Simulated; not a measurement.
# Lu2PN (ordered alloy on rocksalt lattice): testing the settings of Wannier runs

Which of these Wannier inputs for Lu2PN (ordered alloy on rocksalt lattice) end well? Each is run as it stands.

Method: plane waves, PAW; the settings change from run to run, as each input shows.

2 further runs of the same task are left out: 2 that didn't finish.

**1. The structure to begin with**

The structure is tetragonal, space group P4/mmm (No. 123). Conventional cell: a = 3.643 Å, b = 3.643 Å, c = 5.196 Å, α = 90.00°, β = 90.00°, γ = 90.00°. Around N (site symmetry 4/mmm) lie 6 Lu at 2.58 to 2.60 Å. Around Lu (site symmetry 4/mmm) lie 4 P at 2.58 Å and 2 N at 2.60 Å. Around P (site symmetry 4/mmm) lie 6 Lu at 2.58 to 2.60 Å. Lu (site symmetry 4/mmm) is surrounded by 4 N at 2.58 Å and 2 P at 2.60 Å.

Coordinates:

```
CELL_PARAMETERS angstrom
3.64312 0.00000 0.00000
0.00000 3.64312 0.00000
0.00000 0.00000 5.19576
ATOMIC_POSITIONS crystal
N 0.00000 0.00000 0.00000
Lu 0.00000 0.00000 0.50000
P 0.50000 0.50000 0.50000
Lu 0.50000 0.50000 0.00000
```

Cell and atoms come from an earlier r2SCAN relaxation. No run includes spin-orbit coupling, which matters for Lu.

**2. Input 1**

input.yaml reads:

```yaml
crystal:
  lattice:
    - [3.6431189812, 0.0, 0.0]
    - [0.0, 3.6431189812, 0.0]
    - [0.0, 0.0, 5.195759403]
  atoms:
    - { symbol: "N", position: [0.0, 0.0, 0.0] }
    - { symbol: Lu, position: [0.0, 0.0, 0.5] }
    - { symbol: P, position: [0.5, 0.5, 0.5] }
    - { symbol: Lu, position: [0.5, 0.5, 0.0] }
kpoints:
  mp_grid: { grid: [6, 6, 4] }
  band_path:
    path:
      - [[0.0, 0.0, 0.0], [-5.843463088945e-51, 0.5, 0.0], [0.5, 0.5, 0.0], [0.0, 0.0, 0.0], [0.0, 0.0, 0.5], [-5.843463088945e-51, 0.5, 0.5], [0.5, 0.5, 0.5], [0.0, 0.0, 0.5]]
      - [[-5.843463088945e-51, 0.5, 0.0], [-5.843463088945e-51, 0.5, 0.5]]
      - [[0.5, 0.5, 0.0], [0.5, 0.5, 0.5]]
    npoints: 10
hamiltonian:
  xc: pbe
scf:
  occupations: { method: fermi_dirac, width: 0.02 }
  n_extra_bands: 6
output:
  forces: false
  stress: false
  eigenvalues: true
  wannier:
    kmesh: [4, 4, 4]
    projections: [{ species: Lu, l: d, shell: 5 }]
    minimise: true
    write_hr: true
    conv_tol: 1.0e-08
    max_iter: 3000
```

On the command line:

```bash
dft run input.yaml --threads 4 --pin off --max-ram 3686MiB --backend cpu --events-out ev --progress --plain --runs-dir out
```

The program printed, cut to the lines that bear on the results:

```text
Warning: RAYON_NUM_THREADS=4 ignored (pool sized by the plan → 4); use --threads N
Lu: projections on atomic orbitals take those of the free atom [Kr 4d10] 4f14 5s2 5p6 5d1 6s2, of charge +0.00 (hamiltonian.pseudopotentials.projection_atoms); the dataset's partial waves leave at most 5.1e-5 of an orbital's norm unspanned inside its sphere
scf.n_extra_bands = 6 over 30 filled bands (N_el = 60.0): the run solves 36 bands
[...]
Pseudopotentials: kind: paw
Pseudopotential: N, paw, valence charge 5, recommended cutoff 420 eV (normal), N.paw
Pseudopotential: Lu, paw, valence charge 25, recommended cutoff 420 eV (normal), Lu.paw
Pseudopotential: P, paw, valence charge 5, recommended cutoff 420 eV (normal), P.paw
Functional definition: PBE
[...]
Crystal: 4 atoms, lattice volume = 68.960 Å³
Basis set: ecut = 420 eV, 1337 PW (Γ)
Bands: 36, of which v1, the nominal top of the filled ones, is band 30 counted from 1 (29 counted from 0)
Symmetry: 16 space group operations
Space group: P4/mmm (ITA 123), of the structure as read, at distance tolerance 4.1e-5 Å
k-points: 30 of 144
[...]
SCF iter   1: F=—  HF=-30609.835165 eV  |F-HF|=—  |Δ(HF+E_count)|=         —  Δρ=2.30e-3  dr2=3.97e-3  ethr=1.77e-3  ⟨swp⟩=6.7  Hψ=5194  notcnv=0
[...]
SCF iter   8: F=-30609.830488 eV  HF=-30609.830488 eV  |F-HF|=1.57e-8  |Δ(HF+E_count)|=   4.32e-7  Δρ=9.77e-6  dr2=7.16e-8  ethr=1.67e-10  ⟨swp⟩=8.2  Hψ=5739  notcnv=0
[...]
NSCF: frozen V_eff on 93 k-points
NSCF: frozen V_eff on 22 k-points
WARN: eigensolver did not converge in 5 slots of this pass, the one above among them; of largest residual over every band (k=19): 1 band(s) unlocked (lowest unlocked band 35, counted from 0; max residual 4.64e-4 eV among the unlocked bands, 4.64e-4 eV over every band); of lowest unlocked [...]
the Wannier pass solved 22 of the 64 points of its mesh, and has the states at the others by symmetry: states obtained by the crystal's operations at points that were solved too leave a residual of 5.67e-13 eV (read by the count's bands and the next), within 6.67e-6 eV
NSCF: frozen V_eff on 22 k-points
the Wannier pass solved 22 of the 64 points of its mesh, and has the states at the others by symmetry: states obtained by the crystal's operations at points that were solved too leave a residual of 5.64e-13 eV (read by the count's bands and the next), within 6.67e-6 eV
NSCF: frozen V_eff on 22 k-points
the Wannier pass solved 22 of the 64 points of its mesh, and has the states at the others by symmetry: states obtained by the crystal's operations at points that were solved too leave a residual of 4.62e-13 eV (read by the count's bands and the next), within 6.67e-6 eV
SCF converged after 8 iterations
Free energy (F): -30609.830488 eV
[...]
E sigma→0 (E₀):  -30609.830080 eV
Entropy (-TS):   -0.000816 eV (-0.204 meV/atom)
Fermi energy:    14.141528 eV
[...]
--- Band table (eV; the first three rows and the last of 30) ---
[...]
Wannier search: line search 1 of at most 3000: gauge-dependent spread (as the search counts it) 2.2615060 Å², largest recent change 3.6e-1 Å² and fall left 1.4e-3 Å² against conv_tol 1.0e-8 Å², 0 stops escaped
```

Wall time 8.8 s (4 threads of Arm Neoverse V1, shared host); peak memory 0.4 GiB.

The run ended, but the log doubts its result. The cause: the eigensolver left some bands unconverged. The analysis is set aside.

**3. Input 2**

input.yaml: that of step 2 with these lines changed.

```diff
@@ -19,3 +19,3 @@
 hamiltonian:
-  xc: pbe
+  xc: r2scan
 scf:
@@ -29,3 +29,7 @@
     kmesh: [4, 4, 4]
-    projections: [{ species: Lu, l: d, shell: 5 }]
+    projections:
+      - { species: "N", l: s, shell: 2 }
+      - { species: "N", l: p, shell: 2 }
+      - { species: P, l: s, shell: 3 }
+      - { species: P, l: p, shell: 3 }
     minimise: true
```

On the command line:

```bash
dft run input.yaml --threads 4 --pin off --max-ram 3686MiB --backend cpu --events-out ev --progress --plain --runs-dir out
```

The program printed, cut to the lines that bear on the results:

```text
Warning: RAYON_NUM_THREADS=4 ignored (pool sized by the plan → 4); use --threads N
Lu: projections on atomic orbitals take those of the free atom [Kr 4d10] 4f14 5s2 5p6 5d1 6s2, of charge +0.00 (hamiltonian.pseudopotentials.projection_atoms); the dataset's partial waves leave at most 5.1e-5 of an orbital's norm unspanned inside its sphere
scf.n_extra_bands = 6 over 30 filled bands (N_el = 60.0): the run solves 36 bands
[...]
[... 1 set-up line as earlier in the session ...]
Pseudopotential: N, paw, valence charge 5, recommended cutoff 500 eV (meta_gga), N.paw
Pseudopotential: Lu, paw, valence charge 25, recommended cutoff 500 eV (meta_gga), Lu.paw
Pseudopotential: P, paw, valence charge 5, recommended cutoff 500 eV (meta_gga), P.paw
Functional definition: r2SCAN
[...]
Crystal: 4 atoms, lattice volume = 68.960 Å³
Basis set: ecut = 500 eV, 1763 PW (Γ), exchange–correlation on 108×108×160 points (64 copies of the dense FFT grid, shifted against one another)
Bands: 36, of which v1, the nominal top of the filled ones, is band 30 counted from 1 (29 counted from 0)
[... 2 set-up lines as earlier in the session ...]
[...]
WARN: eigensolver did not converge in 8 slots of this pass, the one above among them; of largest residual over every band (k=19): 1 band(s) unlocked (lowest unlocked band 35, counted from 0; max residual 1.04e-2 eV among the unlocked bands, 1.04e-2 eV over every band); of lowest unlocked [...]
the Wannier pass solved 22 of the 64 points of its mesh, and has the states at the others by symmetry: states obtained by the crystal's operations at points that were solved too leave a residual of 5.39e-13 eV (read by the count's bands and the next), within 6.67e-6 eV
NSCF: frozen V_eff on 22 k-points
the Wannier pass solved 22 of the 64 points of its mesh, and has the states at the others by symmetry: states obtained by the crystal's operations at points that were solved too leave a residual of 4.07e-13 eV (read by the count's bands and the next), within 6.67e-6 eV
SCF converged after 10 iterations
Free energy (F): -30637.617591 eV
[...]
E sigma→0 (E₀):  -30637.617151 eV
Entropy (-TS):   -0.000881 eV (-0.220 meV/atom)
Fermi energy:    14.021969 eV
[...]
--- Band table (eV; the first three rows and the last of 30) ---
[...]
Wannier search: line search 1 of at most 3000: gauge-dependent spread (as the search counts it) 3.9484076 Å², largest recent change 2.4e-1 Å² and fall left 1.1e-3 Å² against conv_tol 1.0e-8 Å², 0 stops escaped
WARN: <dir> 32 periodic images of 32 elements of H(R) lie 4.88e-4 to 1.95e-3 Å beyond their element's nearest image, near the 9.77e-4 Å window within which an element is shared among its images; whether they share it moves the interpolated H(k) by 1.3e-2 eV (Frobenius norm, root mean [...]
```

Wall time 12 s (4 threads of Arm Neoverse V1, shared host); peak memory 0.52 GiB.

The run ended, but the log doubts its result. The cause: the eigensolver left some bands unconverged. The analysis is set aside.

**4. Input 3**

input.yaml: that of step 3 with these lines changed.

```diff
@@ -29,7 +29,3 @@
     kmesh: [4, 4, 4]
-    projections:
-      - { species: "N", l: s, shell: 2 }
-      - { species: "N", l: p, shell: 2 }
-      - { species: P, l: s, shell: 3 }
-      - { species: P, l: p, shell: 3 }
+    projections: [{ species: "N", l: p, shell: 2 }, { species: P, l: p, shell: 3 }]
     minimise: true
@@ -38 +34,5 @@
     max_iter: 3000
+  write_density: true
+  write_potential: true
+  elf: true
+  volumetric_format: npy
```

On the command line:

```bash
dft run input.yaml --threads 4 --pin off --max-ram 3686MiB --backend cpu --events-out ev --progress --plain --runs-dir out
```

The program printed, cut to the lines that bear on the results:

```text
Warning: RAYON_NUM_THREADS=4 ignored (pool sized by the plan → 4); use --threads N
Lu: projections on atomic orbitals take those of the free atom [Kr 4d10] 4f14 5s2 5p6 5d1 6s2, of charge +0.00 (hamiltonian.pseudopotentials.projection_atoms); the dataset's partial waves leave at most 5.1e-5 of an orbital's norm unspanned inside its sphere
scf.n_extra_bands = 6 over 30 filled bands (N_el = 60.0): the run solves 36 bands
[...]
[... 5 set-up lines as earlier in the session ...]
[...]
Crystal: 4 atoms, lattice volume = 68.960 Å³
Basis set: ecut = 500 eV, 1763 PW (Γ), exchange–correlation on 108×108×160 points (64 copies of the dense FFT grid, shifted against one another)
Bands: 36, of which v1, the nominal top of the filled ones, is band 30 counted from 1 (29 counted from 0)
[...]
WARN: eigensolver did not converge in 8 slots of this pass, the one above among them; of largest residual over every band (k=19): 1 band(s) unlocked (lowest unlocked band 35, counted from 0; max residual 1.04e-2 eV among the unlocked bands, 1.04e-2 eV over every band); of lowest unlocked [...]
the Wannier pass solved 22 of the 64 points of its mesh, and has the states at the others by symmetry: states obtained by the crystal's operations at points that were solved too leave a residual of 5.39e-13 eV (read by the count's bands and the next), within 6.67e-6 eV
NSCF: frozen V_eff on 22 k-points
the Wannier pass solved 22 of the 64 points of its mesh, and has the states at the others by symmetry: states obtained by the crystal's operations at points that were solved too leave a residual of 3.75e-13 eV (read by the count's bands and the next), within 6.67e-6 eV
SCF converged after 10 iterations
Free energy (F): -30637.617591 eV
[...]
E sigma→0 (E₀):  -30637.617151 eV
Entropy (-TS):   -0.000881 eV (-0.220 meV/atom)
Fermi energy:    14.021969 eV
[...]
--- Band table (eV; the first three rows and the last of 30) ---
[...]
Wannier search: line search 1 of at most 3000: gauge-dependent spread (as the search counts it) 0.4884277 Å², largest recent change 4.6e-2 Å² and fall left 1.1e-4 Å² against conv_tol 1.0e-8 Å², 0 stops escaped
```

Run time: 12 s. Hardware: 4 threads of Arm Neoverse V1, shared host; peak memory 0.54 GiB.

The run ended, but the log doubts its result. The cause: the eigensolver left some bands unconverged. The analysis is set aside.

**5. Input 4**

input.yaml: that of step 4 with these lines changed.

```diff
@@ -29,3 +29,3 @@
     kmesh: [4, 4, 4]
-    projections: [{ species: "N", l: p, shell: 2 }, { species: P, l: p, shell: 3 }]
+    projections: [{ species: Lu, l: d, shell: 5 }]
     minimise: true
```

On the command line:

```bash
dft run input.yaml --threads 4 --pin off --max-ram 3686MiB --backend cpu --events-out ev --progress --plain --runs-dir out
```

The program printed, cut to the lines that bear on the results:

```text
Warning: RAYON_NUM_THREADS=4 ignored (pool sized by the plan → 4); use --threads N
Lu: projections on atomic orbitals take those of the free atom [Kr 4d10] 4f14 5s2 5p6 5d1 6s2, of charge +0.00 (hamiltonian.pseudopotentials.projection_atoms); the dataset's partial waves leave at most 5.1e-5 of an orbital's norm unspanned inside its sphere
scf.n_extra_bands = 6 over 30 filled bands (N_el = 60.0): the run solves 36 bands
[...]
[... 5 set-up lines as earlier in the session ...]
[...]
Crystal: 4 atoms, lattice volume = 68.960 Å³
Basis set: ecut = 500 eV, 1763 PW (Γ), exchange–correlation on 108×108×160 points (64 copies of the dense FFT grid, shifted against one another)
Bands: 36, of which v1, the nominal top of the filled ones, is band 30 counted from 1 (29 counted from 0)
[...]
WARN: eigensolver did not converge in 8 slots of this pass, the one above among them; of largest residual over every band (k=19): 1 band(s) unlocked (lowest unlocked band 35, counted from 0; max residual 1.04e-2 eV among the unlocked bands, 1.04e-2 eV over every band); of lowest unlocked [...]
NSCF: frozen V_eff on 22 k-points
the Wannier pass solved 22 of the 64 points of its mesh, and has the states at the others by symmetry: states obtained by the crystal's operations at points that were solved too leave a residual of 4.04e-13 eV (read by the count's bands and the next), within 6.67e-6 eV
NSCF: frozen V_eff on 22 k-points
the Wannier pass solved 22 of the 64 points of its mesh, and has the states at the others by symmetry: states obtained by the crystal's operations at points that were solved too leave a residual of 8.78e-13 eV (read by the count's bands and the next), within 6.67e-6 eV
SCF converged after 10 iterations
Free energy (F): -30637.617591 eV
[...]
E sigma→0 (E₀):  -30637.617151 eV
Entropy (-TS):   -0.000881 eV (-0.220 meV/atom)
Fermi energy:    14.021969 eV
[...]
--- Band table (eV; the first three rows and the last of 30) ---
[...]
Wannier search: line search 1 of at most 3000: gauge-dependent spread (as the search counts it) 2.1518167 Å², largest recent change 3.7e-1 Å² and fall left 1.4e-3 Å² against conv_tol 1.0e-8 Å², 0 stops escaped
```

Wall time 16 s (4 threads of Arm Neoverse V1, shared host); peak memory 0.54 GiB.

The run ended, but the log doubts its result. The cause: the eigensolver left some bands unconverged. The analysis is set aside.

**6. Input 5**

input.yaml: that of step 5 with these lines changed.

```diff
@@ -19,3 +19,3 @@
 hamiltonian:
-  xc: r2scan
+  xc: pbe
 scf:
@@ -29,3 +29,3 @@
     kmesh: [4, 4, 4]
-    projections: [{ species: Lu, l: d, shell: 5 }]
+    projections: [{ species: "N", l: p, shell: 2 }, { species: P, l: p, shell: 3 }]
     minimise: true
@@ -33,6 +33,2 @@
     conv_tol: 1.0e-08
-    max_iter: 3000
-  write_density: true
-  write_potential: true
-  elf: true
-  volumetric_format: npy
+    max_iter: 1000
```

On the command line:

```bash
dft run input.yaml --threads 4 --pin off --max-ram 3686MiB --backend cpu --events-out ev --progress --plain --runs-dir out
```

The program printed, cut to the lines that bear on the results:

```text
Warning: RAYON_NUM_THREADS=4 ignored (pool sized by the plan → 4); use --threads N
Lu: projections on atomic orbitals take those of the free atom [Kr 4d10] 4f14 5s2 5p6 5d1 6s2, of charge +0.00 (hamiltonian.pseudopotentials.projection_atoms); the dataset's partial waves leave at most 5.1e-5 of an orbital's norm unspanned inside its sphere
scf.n_extra_bands = 6 over 30 filled bands (N_el = 60.0): the run solves 36 bands
[...]
[... 5 set-up lines as earlier in the session ...]
[...]
Crystal: 4 atoms, lattice volume = 68.960 Å³
Basis set: ecut = 420 eV, 1337 PW (Γ)
Bands: 36, of which v1, the nominal top of the filled ones, is band 30 counted from 1 (29 counted from 0)
[... 1 set-up line as earlier in the session ...]
[...]
WARN: eigensolver did not converge in 5 slots of this pass, the one above among them; of largest residual over every band (k=19): 1 band(s) unlocked (lowest unlocked band 35, counted from 0; max residual 4.64e-4 eV among the unlocked bands, 4.64e-4 eV over every band); of lowest unlocked [...]
the Wannier pass solved 22 of the 64 points of its mesh, and has the states at the others by symmetry: states obtained by the crystal's operations at points that were solved too leave a residual of 5.67e-13 eV (read by the count's bands and the next), within 6.67e-6 eV
NSCF: frozen V_eff on 22 k-points
the Wannier pass solved 22 of the 64 points of its mesh, and has the states at the others by symmetry: states obtained by the crystal's operations at points that were solved too leave a residual of 5.89e-13 eV (read by the count's bands and the next), within 6.67e-6 eV
SCF converged after 8 iterations
Free energy (F): -30609.830488 eV
[...]
E sigma→0 (E₀):  -30609.830080 eV
Entropy (-TS):   -0.000816 eV (-0.204 meV/atom)
Fermi energy:    14.141528 eV
[...]
--- Band table (eV; the first three rows and the last of 30) ---
[...]
Wannier search: line search 1 of at most 1000: gauge-dependent spread (as the search counts it) 0.5259135 Å², largest recent change 4.8e-2 Å² and fall left 1.1e-4 Å² against conv_tol 1.0e-8 Å², 0 stops escaped
```

Run time: 6 s. Hardware: 4 threads of Arm Neoverse V1, shared host; peak memory 0.4 GiB.

The run ended, but the log doubts its result. The cause: the eigensolver left some bands unconverged. The analysis is set aside.

**7. How the runs ended**

| input | settings | ended | fault | time |
| --- | --- | --- | --- | --- |
| 1 | PBE, 10 functions, 4×4×4 | ended with warnings | the eigensolver left some bands unconverged | 8.8 s |
| 2 | r2SCAN, 8 functions, 4×4×4 | ended with warnings | the eigensolver left some bands unconverged | 12 s |
| 3 | r2SCAN, 6 functions, 4×4×4 | ended with warnings | the eigensolver left some bands unconverged | 12 s |
| 4 | r2SCAN, 10 functions, 4×4×4 | ended with warnings | the eigensolver left some bands unconverged | 16 s |
| 5 | PBE, 6 functions, 4×4×4 | ended with warnings | the eigensolver left some bands unconverged | 6 s |

**Reading.** 5 ended with warnings. No run passed without a fault or warning, so no result is quoted.
